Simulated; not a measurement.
# CrSi6Mo2: one candidate of a structure search

The task: take a trial cell of CrSi6Mo2 to zero force and stress, then test the end with a random kick.

Program: an electronic-structure code. Level of theory: DFT PBE, scalar-relativistic, plane waves, PAW. These are calculated values, not measurements.

## 1. The system as given

The structure is orthorhombic, space group Fmmm (No. 69). Conventional cell: a = 4.741 Å, b = 8.235 Å, c = 14.223 Å, α = 90.00°, β = 90.00°, γ = 90.00°. Cr (site symmetry mmm) is surrounded by 10 Si at 2.74 Å. Si (site symmetry m) is surrounded by 5 Si at 2.74 to 2.75 Å and 1 Cr at 2.74 Å and 4 Mo at 2.74 Å. Si (site symmetry m2m) is surrounded by 5 Si at 2.74 to 2.75 Å and 3 Cr at 2.74 Å and 2 Mo at 2.74 Å. Mo (site symmetry mm2) is surrounded by 10 Si at 2.74 Å.

As a file:

```xyz
9
Lattice="0.0000 4.1177 7.1115 2.3705 0.0000 7.1115 2.3705 4.1177 0.0000" Properties=species:S:1:pos:R:3 pbc="T T T"
Cr    0.0000    0.0000    0.0000
Si    2.3705    6.8600    9.4819
Si    2.3705    2.7424    7.1115
Si    2.3705    6.8600    4.7410
Si    2.3705    1.3753    9.4819
Si    2.3705    5.4930    7.1115
Si    2.3705    1.3753    4.7410
Mo    2.3705    4.1177    9.4819
Mo    2.3705    4.1177    4.7410
```

The start is an ordering of an alloy on its end members' structure types: elements ordered on the sites of the Si2Mo type, Cr/Mo on Mo (Fmmm, No. 69).

## 2. The guess as it stands, on a coarse mesh

The input, input.yaml:

```yaml
crystal:
  lattice:
    - [0.0, 4.11765888, 7.11146052]
    - [2.37048684, 0.0, 7.11146052]
    - [2.37048684, 4.11765888, 0.0]
  atoms:
    - { symbol: Cr, position: [0.0, 0.0, 0.0], spin: 3.0 }
    - { symbol: Si, position: [0.99966667, 0.33366666, 0.66633334] }
    - { symbol: Si, position: [0.333, 0.667, 0.333] }
    - { symbol: Si, position: [0.66633334, 0.00033333, 0.99966667] }
    - { symbol: Si, position: [0.33366666, 0.99966667, 0.00033333] }
    - { symbol: Si, position: [0.667, 0.333, 0.667] }
    - { symbol: Si, position: [0.00033333, 0.66633334, 0.33366666] }
    - { symbol: Mo, position: [0.66666667, 0.66666667, 0.33333333] }
    - { symbol: Mo, position: [0.33333333, 0.33333333, 0.66666667] }
basis:
  ecutwfc: 420
kpoints:
  mp_grid: { grid: [4, 4, 4] }
hamiltonian:
  xc: pbe
scf:
  occupations: { method: gaussian, width: 0.1 }
  lower_state_search: "off"
output:
  forces: true
  stress: true
  eigenvalues: true
  populations: true
magnetization:
  spin_polarized: true
```

Started as:

```bash
> dft run input.yaml --threads 4 --pin off --max-ram 8192MiB --backend cpu --events-out ev --progress --plain --runs-dir out
```

The session goes on with these runs: coarse relaxation; final relaxation; kick test: the unmoved cell on a coarse mesh; random kick, then relaxation.

Before running it: what results should come out? Wanted: conventional cell; volume; energy over the elements; gap on the mesh.

As calculated:

```
                              quantity                                                                       value
symmetry at the end (tolerance 0.05 Å)                                                   space group Fmmm (No. 69)
                     conventional cell  a = 4.499 Å, b = 7.776 Å, c = 13.471 Å, α = 90.00°, β = 90.00°, γ = 90.00°
                                volume                                                               13.09 Å³/atom
              energy over the elements                                                               -0.43 eV/atom
                       gap on the mesh                                                                none (metal)
```

In words: The space group Fmmm (No. 69) is kept, and the volume per atom shrinks by 15.1 % from the first guess. A negative formation energy is needed for stability but isn't enough; other structures and compounds were not set against it here. It survived the kick, though modes of other wave vectors, which need another repeat, weren't probed. A spin-polarised run here lost its starting moments, which speaks against magnetism, though one start doesn't rule it out. Other magnetic orders were not searched.

Wall time of the runs with 9 atoms in the input, where recorded: PBE single point (2 runs), 5.4 to 14 s each; PBE cell relaxation (3 runs), 53 s to 1.9 min each. They ran on 4 threads of Intel Xeon at 2.7 GHz. Each time covers all that its run computed. The hosts were shared, so the times are rough. The program was a development build.
